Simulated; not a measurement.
**interstitial Li in Ti: molecular dynamics**

The plan is to see whether the interstitial stays in its void or moves on. The start is relaxed first. Runs: 100 steps of 1 fs under a Langevin thermostat at 900 K; 140 steps of 1.5 fs under a Langevin thermostat at 1260 K. The host cell (hcp) has 12 atoms; the extra atom is the last.

All numbers below are computed with an electronic-structure code (DFT PBE, plane waves, PAW, scalar-relativistic, no spin polarisation).

### 1 The starting structure

The cell holds 13 atoms (LiTi12): a = 5.900 Å, b = 8.850 Å, c = 4.685 Å, α = 90.00°, β = 90.00°, γ = 120.00°.

Coordinates:

```
Ti Li
1.0
     5.90000    0.00000    0.00000
    -4.42500    7.66432    0.00000
     0.00000    0.00000    4.68460
Ti Li
12 1
Direct
  0.00000 0.00000 0.00000
  0.16667 0.22222 0.50000
  0.00000 0.33333 0.00000
  0.16667 0.55556 0.50000
  0.00000 0.66667 0.00000
  0.16667 0.88889 0.50000
  0.50000 0.00000 0.00000
  0.66667 0.22222 0.50000
  0.50000 0.33333 0.00000
  0.66667 0.55556 0.50000
  0.50000 0.66667 0.00000
  0.66667 0.88889 0.50000
  0.32502 0.44347 0.24663
```

### 2 Relaxing the start

File input.yaml:

```yaml
accuracy: low
crystal:
  lattice:
    - [5.9, 0.0, 0.0]
    - [-4.425, 7.664325, 0.0]
    - [0.0, 0.0, 4.6846]
  atoms:
    - { symbol: Ti, position: [0.0, 0.0, 0.0] }
    - { symbol: Ti, position: [0.1666667, 0.2222222, 0.5] }
    - { symbol: Ti, position: [0.0, 0.3333333, 0.0] }
    - { symbol: Ti, position: [0.1666667, 0.5555556, 0.5] }
    - { symbol: Ti, position: [0.0, 0.6666667, 0.0] }
    - { symbol: Ti, position: [0.1666667, 0.8888889, 0.5] }
    - { symbol: Ti, position: [0.5, 0.0, 0.0] }
    - { symbol: Ti, position: [0.6666667, 0.2222222, 0.5] }
    - { symbol: Ti, position: [0.5, 0.3333333, 0.0] }
    - { symbol: Ti, position: [0.6666667, 0.5555556, 0.5] }
    - { symbol: Ti, position: [0.5, 0.6666667, 0.0] }
    - { symbol: Ti, position: [0.6666667, 0.8888889, 0.5] }
    - { symbol: Li, position: [0.3250215, 0.4434685, 0.2466327] }
basis:
  ecutwfc: 420.0
kpoints:
  mp_grid: { grid: [3, 2, 4] }
hamiltonian:
  xc: pbe
scf:
  occupations: { method: fermi_dirac, width: 0.05 }
  lower_state_search: "off"
relax:
  f_tol: 0.08
  max_steps: 25
  adjacent_minimum: "off"
```

Launch:

```bash
$ dft run input.yaml --threads 2 --pin off --max-ram 5120MiB --backend cpu --events-out ev --progress --plain --runs-dir out
```

Log, cut to the lines that bear on the results:

```text
Warning: RAYON_NUM_THREADS=2 ignored (pool sized by the plan → 2); use --threads N
[...]
Pseudopotentials: kind: paw
Pseudopotential: Ti, paw, valence charge 12, recommended cutoff 420 eV (normal), Ti.paw
Pseudopotential: Li, paw, valence charge 3, recommended cutoff 420 eV (normal), Li.paw
Functional definition: PBE
[...]
Crystal: 13 atoms, lattice volume = 211.835 Å³
Basis set: ecut = 420 eV, 4161 PW (Γ), exchange–correlation on 80×120×64 points (8 copies of the dense FFT grid, shifted against one another)
Bands: 89, of which v1, the nominal top of the filled ones, is band 74 counted from 1 (73 counted from 0)
Symmetry: 1 space group operations
Space group: P1 (ITA 1), of the structure as read, at distance tolerance 6.0e-5 Å
[...]
relax step   1: F+E_penalty+E_count = -30195.18013008 eV  Δ(F+E_penalty+E_count) = +0.000e0 eV  max|allowed force component| = 2.605e0 eV/Å  Δτ_max = 0.0000 Å  (6 SCF iters, dr2 threshold 1.00e-4 eV, accepted)
[...]
relax step   3: F+E_penalty+E_count = -30197.98472054 eV  Δ(F+E_penalty+E_count) = -9.479e-1 eV  max|allowed force component| = 5.085e-1 eV/Å  Δτ_max = 0.1967 Å  (6 SCF iters, dr2 threshold 6.52e-5 eV, accepted)
[...]
relax step   4: F+E_penalty+E_count = -30198.15750229 eV  Δ(F+E_penalty+E_count) = -1.728e-1 eV  max|allowed force component| = 4.500e-1 eV/Å  Δτ_max = 0.2000 Å  (6 SCF iters, dr2 threshold 3.98e-5 eV, accepted)
SCF iter   1: F=—  HF=-30198.281702 eV  |F-HF|=—  |Δ(HF+E_count)|=         —  Δρ=9.50e-3  dr2=8.06e-1  ethr=2.55e-3  ⟨swp⟩=4.1  Hψ=2593  notcnv=0
```

### 3 The log goes on: start relaxed

Output, continued:

```text
preconditioner: auto → Kerker (q_TF=auto, 2.567 Å⁻¹)  [metal: Δε(μ)=0.028 eV  Ē_g=2.446 eV  σ=0.050 eV  W_gap=0.14  n_scr=64 (ndim 8)  ℏωp=17.9 eV  f_vac=0.000  D(μ)=14.82/eV (n_scr^D=164)]
SCF iter   2: F=—  HF=-30198.246827 eV  |F-HF|=—  |Δ(HF+E_count)|=   3.49e-2  Δρ=4.17e-3  dr2=1.74e-1  ethr=5.48e-4  ⟨swp⟩=1.7  Hψ=1462  notcnv=0
SCF iter   3: F=—  HF=-30198.236441 eV  |F-HF|=—  |Δ(HF+E_count)|=   1.04e-2  Δρ=9.14e-4  dr2=2.67e-3  ethr=1.18e-4  ⟨swp⟩=1.6  Hψ=1330  notcnv=0
SCF iter   4: F=—  HF=-30198.236321 eV  |F-HF|=—  |Δ(HF+E_count)|=   1.20e-4  Δρ=3.04e-4  dr2=2.60e-4  ethr=1.82e-6  ⟨swp⟩=2.0  Hψ=1583  notcnv=0
iter 5 did not close the SCF: its close was put off for the readings that it lacked (scf_convergence_deferred on its scf_iter line)
SCF iter   5: F=-30198.236248 eV  HF=-30198.236265 eV  |F-HF|=1.74e-5  |Δ(HF+E_count)|=   5.56e-5  Δρ=6.47e-5  dr2=2.27e-5  ethr=1.77e-7  ⟨swp⟩=2.0  Hψ=1591  notcnv=0
SCF iter   6: F=-30198.236263 eV  HF=-30198.236263 eV  |F-HF|=5.38e-7  |Δ(HF+E_count)|=   1.92e-6  Δρ=2.00e-5  dr2=9.49e-7  ethr=1.54e-8  ⟨swp⟩=2.0  Hψ=3433  notcnv=0
SCF 5 converged in 6 iterations: F = -30198.236263 eV  dr2 = 9.49e-7
relax step   5: F+E_penalty+E_count = -30198.23626270 eV  Δ(F+E_penalty+E_count) = -7.876e-2 eV  max|allowed force component| = 1.020e-1 eV/Å  Δτ_max = 0.0784 Å  (6 SCF iters, dr2 threshold 5.02e-5 eV, accepted)
iter 1 solved again at ethr=1.05e-4 eV; its pass at ethr=3.10e-3 eV (dr2=1.54e-1 eV) is discarded
SCF iter   1: F=—  HF=-30198.250024 eV  |F-HF|=—  |Δ(HF+E_count)|=         —  Δρ=5.23e-3  dr2=1.54e-1  ethr=1.05e-4  ⟨swp⟩=1.8  Hψ=3748  notcnv=0
preconditioner: auto → Kerker (q_TF=auto, 2.567 Å⁻¹)  [metal: Δε(μ)=0.020 eV  Ē_g=2.450 eV  σ=0.050 eV  W_gap=0.10  n_scr=64 (ndim 8)  ℏωp=17.9 eV  f_vac=0.000  D(μ)=14.63/eV (n_scr^D=160)]
SCF iter   2: F=—  HF=-30198.241498 eV  |F-HF|=—  |Δ(HF+E_count)|=   8.53e-3  Δρ=2.19e-3  dr2=2.71e-2  ethr=1.04e-4  ⟨swp⟩=1.7  Hψ=1265  notcnv=0  defer=1
SCF iter   3: F=—  HF=-30198.239639 eV  |F-HF|=—  |Δ(HF+E_count)|=   1.86e-3  Δρ=5.04e-4  dr2=6.84e-4  ethr=1.84e-5  ⟨swp⟩=1.9  Hψ=1304  notcnv=0
SCF iter   4: F=—  HF=-30198.239605 eV  |F-HF|=—  |Δ(HF+E_count)|=   3.39e-5  Δρ=1.03e-4  dr2=2.82e-5  ethr=4.65e-7  ⟨swp⟩=2.0  Hψ=1588  notcnv=0
SCF iter   5: F=—  HF=-30198.239690 eV  |F-HF|=—  |Δ(HF+E_count)|=   8.54e-5  Δρ=3.13e-5  dr2=2.81e-6  ethr=1.92e-8  ⟨swp⟩=2.0  Hψ=1572  notcnv=0
SCF iter   6: F=—  HF=-30198.239690 eV  |F-HF|=—  |Δ(HF+E_count)|=   8.77e-8  Δρ=7.79e-6  dr2=1.67e-7  ethr=1.91e-9  ⟨swp⟩=2.0  Hψ=1510  notcnv=0
SCF iter   7: F=-30198.239690 eV  HF=-30198.239690 eV  |F-HF|=2.08e-8  |Δ(HF+E_count)|=   8.01e-9  Δρ=2.33e-6  dr2=2.53e-8  ethr=6.80e-11  ⟨swp⟩=3.8  Hψ=3425  notcnv=0
SCF 6 converged in 7 iterations: F = -30198.239690 eV  dr2 = 2.53e-8
relax step   6: F+E_penalty+E_count = -30198.23969003 eV  Δ(F+E_penalty+E_count) = -3.427e-3 eV  max|allowed force component| = 1.020e-1 eV/Å  Δτ_max = 0.0817 Å  (7 SCF iters, accepted)
SCF iter   1: F=—  HF=-30198.250907 eV  |F-HF|=—  |Δ(HF+E_count)|=         —  Δρ=2.91e-3  dr2=4.06e-2  ethr=3.83e-4  ⟨swp⟩=4.5  Hψ=2464  notcnv=0
preconditioner: auto → Kerker (q_TF=auto, 2.567 Å⁻¹)  [metal: Δε(μ)=0.028 eV  Ē_g=2.452 eV  σ=0.050 eV  W_gap=0.14  n_scr=64 (ndim 8)  ℏωp=17.9 eV  f_vac=0.000  D(μ)=14.47/eV (n_scr^D=152)]
SCF iter   2: F=—  HF=-30198.248258 eV  |F-HF|=—  |Δ(HF+E_count)|=   2.65e-3  Δρ=1.33e-3  dr2=9.05e-3  ethr=2.76e-5  ⟨swp⟩=1.1  Hψ=1445  notcnv=0
SCF iter   3: F=—  HF=-30198.247490 eV  |F-HF|=—  |Δ(HF+E_count)|=   7.69e-4  Δρ=3.03e-4  dr2=2.30e-4  ethr=6.16e-6  ⟨swp⟩=1.8  Hψ=1285  notcnv=0
SCF iter   4: F=—  HF=-30198.247483 eV  |F-HF|=—  |Δ(HF+E_count)|=   6.92e-6  Δρ=9.20e-5  dr2=2.49e-5  ethr=1.57e-7  ⟨swp⟩=2.0  Hψ=1582  notcnv=0
SCF iter   5: F=—  HF=-30198.247579 eV  |F-HF|=—  |Δ(HF+E_count)|=   9.61e-5  Δρ=2.12e-5  dr2=1.21e-6  ethr=1.70e-8  ⟨swp⟩=2.0  Hψ=1547  notcnv=0
SCF iter   6: F=-30198.247579 eV  HF=-30198.247579 eV  |F-HF|=3.86e-8  |Δ(HF+E_count)|=   7.01e-8  Δρ=6.04e-6  dr2=7.90e-8  ethr=6.80e-11  ⟨swp⟩=4.0  Hψ=3747  notcnv=0
SCF 7 converged in 6 iterations: F = -30198.247579 eV  dr2 = 7.90e-8
relax step   7: F+E_penalty+E_count = -30198.24757860 eV  Δ(F+E_penalty+E_count) = -7.889e-3 eV  max|allowed force component| = 5.006e-2 eV/Å  Δτ_max = 0.0396 Å  (6 SCF iters, accepted)
SCF converged after 6 iterations
Free energy (F): -30198.247579 eV
Harris-Foulkes:  -30198.247579 eV  (|F-HF|=3.86e-8)
Internal energy: -30198.128524 eV  (E = F + TS)
E sigma→0 (E₀):  -30198.188051 eV
Entropy (-TS):   -0.119054 eV (-9.158 meV/atom)
Fermi energy:    13.264904 eV
--- Per-component energies (eV) ---
  E_band       = -1934.802009
  E_kinetic    = 3308.290733
  E_local      = -10092.293583  (includes V_loc(G=0)·N_el)
  E_nonlocal   = 68.577038
  E_hartree    = 4166.758396
  E_xc         = -1184.785519
  E_vxc        = -1483.145190  (∫ρ·V_xc dr)
  E_paw        = -12596.157062  (= ΣΔE_a)
  E_vpaw       = -2069.757681  (= ΣTr[D̂ρ^β])
  E_aug_tail   = 0.001486  (compensation charges beyond the density's cutoff)
  E_ewald      = -13868.520013
  E_smearing   = -0.119054  (= −TS)
  E_closure    = 0.000000  (closes the sum)
  Σ components = -30198.247579   (vs F -30198.247579, Δ=0.00e0)
--- Forces (eV/Å), atoms counted from 1 ---
  atom   1  Ti    -0.00456759     0.02297039    -0.00690371
  atom   2  Ti    -0.01779748    -0.00079077    -0.01264913
  atom   3  Ti    -0.00262923    -0.01282446    -0.00992167
  atom   4  Ti    -0.00289645     0.02380812    -0.03130848
  atom   5  Ti     0.04308237     0.03392131     0.02981629
  atom   6  Ti     0.01451456    -0.05006167     0.01914241
  atom   7  Ti    -0.01414578     0.02852107    -0.02236657
  atom   8  Ti    -0.01864997    -0.01631155    -0.02824992
  atom   9  Ti     0.03654485    -0.02321584    -0.00504031
  atom  10  Ti     0.03779855     0.01304990     0.04514351
  atom  11  Ti    -0.00351302    -0.01295566     0.01118076
  atom  12  Ti    -0.02328583    -0.02113046     0.01007389
  atom  13  Li    -0.04443198     0.01501250     0.00109509
  max |Σ_I F_I| component: 2.30e-5 eV/Å
--- Relaxed structure (7 steps of the walk, 7 accepted, 0 SCFs on fresh bases) ---
  F+E_penalty+E_count = -30198.24757860 eV   max|allowed force component| = 5.006e-2 eV/Å
  atoms:
    - { symbol: Ti, position: [0.006604969261224517, -0.0003095331953282066, 0.023765621689630916] }
    - { symbol: Ti, position: [0.14207039358008333, 0.1866213667742288, 0.5296863411766081] }
    - { symbol: Ti, position: [-0.042282596804487954, 0.31204356677748296, -0.06284218982922102] }
    - { symbol: Ti, position: [0.14984945272345224, 0.5733263902665517, 0.5629466735315446] }
    - { symbol: Ti, position: [-0.00730191867783736, 0.6574725197466506, 0.0682992764526508] }
    - { symbol: Ti, position: [0.16027422688882587, 0.8861857210427836, 0.5359166321665951] }
    - { symbol: Ti, position: [0.5056052194806414, 0.0023715556405869186, -0.035794068873354803] }
    - { symbol: Ti, position: [0.6703913647721185, 0.23062831730185523, 0.43205307725445863] }
    - { symbol: Ti, position: [0.5151567827416051, 0.313722232698564, -0.06304589807733552] }
    - { symbol: Ti, position: [0.7049888371928869, 0.5762683825650338, 0.5637421902066461] }
    - { symbol: Ti, position: [0.5239539875300039, 0.7042515885275992, -0.028873176352667743] }
    - { symbol: Ti, position: [0.6605391821202192, 0.8898499792139724, 0.47706436614080544] }
    - { symbol: Li, position: [0.33517179919126444, 0.44436981264001996, 0.2437138545136398] }
```

Wall time 88 s (2 threads of AMD EPYC 7R43 (Zen 3), shared host); peak memory 0.68 GiB.

Relaxation path:

```
step  energy from step 1 (eV/cell)  largest force component (eV/Å)
   1                        0.0000                          2.6048
   2                       -1.8567                          1.0217
   3                       -2.8046                          0.5085
   4                       -2.9774                          0.4500
   5                       -3.0561                          0.1020
   6                       -3.0596                          0.1020
   7                       -3.0674                          0.0501
```

Step 1 is the start.

The largest move, 0.38 Å, is shared by several atoms, Ti9 among them.

### 4 Run 1

100 steps of 1 fs under a Langevin thermostat at 900 K, from the relaxed start.

File input.yaml:

```yaml
accuracy: low
crystal:
  lattice:
    - [5.9, 0.0, 0.0]
    - [-4.425, 7.664325, 0.0]
    - [0.0, 0.0, 4.6846]
  atoms:
    - { symbol: Ti, position: [0.00660497, -0.00030953, 0.02376562] }
    - { symbol: Ti, position: [0.14207039, 0.18662137, 0.52968634] }
    - { symbol: Ti, position: [-0.0422826, 0.31204357, -0.06284219] }
    - { symbol: Ti, position: [0.14984945, 0.57332639, 0.56294667] }
    - { symbol: Ti, position: [-0.00730192, 0.65747252, 0.06829928] }
    - { symbol: Ti, position: [0.16027423, 0.88618572, 0.53591663] }
    - { symbol: Ti, position: [0.50560522, 0.00237156, -0.03579407] }
    - { symbol: Ti, position: [0.67039136, 0.23062832, 0.43205308] }
    - { symbol: Ti, position: [0.51515678, 0.31372223, -0.0630459] }
    - { symbol: Ti, position: [0.70498884, 0.57626838, 0.56374219] }
    - { symbol: Ti, position: [0.52395399, 0.70425159, -0.02887318] }
    - { symbol: Ti, position: [0.66053918, 0.88984998, 0.47706437] }
    - { symbol: Li, position: [0.3351718, 0.44436981, 0.24371385] }
basis:
  ecutwfc: 420.0
kpoints:
  mp_grid: { grid: [3, 2, 4] }
hamiltonian:
  xc: pbe
scf:
  occupations: { method: fermi_dirac, width: 0.05 }
  lower_state_search: "off"
md:
  timestep: 1
  n_steps: 100
  ensemble: nvt_langevin
  temperature: 900.0
  initial_velocities: maxwell_boltzmann
  seed: 616199
  friction: 0.01
```

Launch:

```bash
$ dft run input.yaml --threads 2 --pin off --max-ram 5120MiB --backend cpu --events-out ev --progress --plain --runs-dir out
```

Log, cut to the lines that bear on the results:

```text
Warning: md: disabling space-group detection — thermal motion breaks the input geometry's symmetry, so no spatial operation reduces the k-mesh or symmetrises the density; time reversal is kept, so that k and −k are solved as one point where they differ and the mesh holds both, and exact [...]
Warning: RAYON_NUM_THREADS=2 ignored (pool sized by the plan → 2); use --threads N
[...]
[... 3 set-up lines as earlier in the session ...]
[...]
md step     6: t =     6.00 fs  T =   652.0 K  F+E_penalty+E_count = -30198.17513223 eV  E_kin = 1.095532 eV  (5 SCF iters)
[...]
md step    12: t =    12.00 fs  T =   532.0 K  F+E_penalty+E_count = -30198.00749286 eV  E_kin = 0.893907 eV  (5 SCF iters)
[...]
md step    18: t =    18.00 fs  T =   453.5 K  F+E_penalty+E_count = -30197.82598627 eV  E_kin = 0.762063 eV  (5 SCF iters)
[...]
md step    22: t =    22.00 fs  T =   407.9 K  F+E_penalty+E_count = -30197.73226359 eV  E_kin = 0.685471 eV  (5 SCF iters)
md step    23: t =    23.00 fs  T =   419.5 K  F+E_penalty+E_count = -30197.70857517 eV  E_kin = 0.704839 eV  (5 SCF iters)
```

### 5 The log goes on: dynamics from the start

Output, continued, cut to the lines that bear on the results:

```text
md step    24: t =    24.00 fs  T =   394.5 K  F+E_penalty+E_count = -30197.68524555 eV  E_kin = 0.662899 eV  (5 SCF iters)
[...]
md step    43: t =    43.00 fs  T =   478.7 K  F+E_penalty+E_count = -30197.25925750 eV  E_kin = 0.804340 eV  (5 SCF iters)
[...]
md step    62: t =    62.00 fs  T =   822.8 K  F+E_penalty+E_count = -30197.32787531 eV  E_kin = 1.382643 eV  (5 SCF iters)
[...]
  atom   3  Ti     0.98421212    -0.17119698     0.60500581
  atom   4  Ti     0.51343637    -1.14257584     0.03289834
  atom   5  Ti    -0.89436734    -0.16831078    -0.18906013
  atom   6  Ti    -1.45569364     0.33325850     0.51799114
  atom   7  Ti     1.25979863    -0.75315793    -0.27947516
  atom   8  Ti     0.58025430     0.42679279    -1.86104943
[...]
--- MD trajectory: 100 steps, t = 0.0 → 100.0 fs ---
  final state: T = 1025.3 K   F+E_penalty+E_count = -30196.97372863 eV   E_kin = 1.722826 eV
```

It took 17 min on 2 threads of AMD EPYC 7R43 (Zen 3), shared host; peak memory 0.84 GiB.

### 6 What the atoms did

The trajectory, every 8 steps (energies from step 0); msd is the mean square displacement from the start, the centre of mass held:

```csv
time (fs),T (K),potential energy change (meV/atom),msd Li (Å²),msd Ti (Å²)
0.0,831,0.0,0.000,0.000
8.0,618,9.3,0.015,0.002
16.0,481,28.4,0.028,0.008
24.0,394,43.3,0.032,0.015
32.0,547,58.6,0.036,0.023
40.0,538,74.1,0.045,0.031
48.0,472,76.7,0.079,0.036
56.0,548,71.5,0.167,0.039
64.0,791,71.3,0.287,0.041
72.0,965,83.5,0.418,0.046
80.0,887,104.5,0.515,0.054
88.0,735,114.3,0.480,0.064
96.0,819,105.3,0.341,0.071
100.0,1025,98.0,0.268,0.075
```

time (fs), T (K) and a bar:
```
      0.0        831 #####################
      4.0        761 #################
      9.0        574 ########
     13.0        546 #######
     17.0        450 ##
     22.0        408 
     26.0        417 
     30.0        500 ####
     35.0        600 #########
     39.0        530 ######
     43.0        479 ###
     48.0        472 ###
     52.0        533 ######
     57.0        614 ##########
     61.0        786 ##################
     65.0        821 ####################
     70.0        910 ########################
     74.0        874 #######################
     78.0        909 ########################
     83.0        874 #######################
     87.0        737 ################
     91.0        679 #############
     96.0        819 ####################
    100.0       1025 ##############################
```

[end of part 1 of 2]
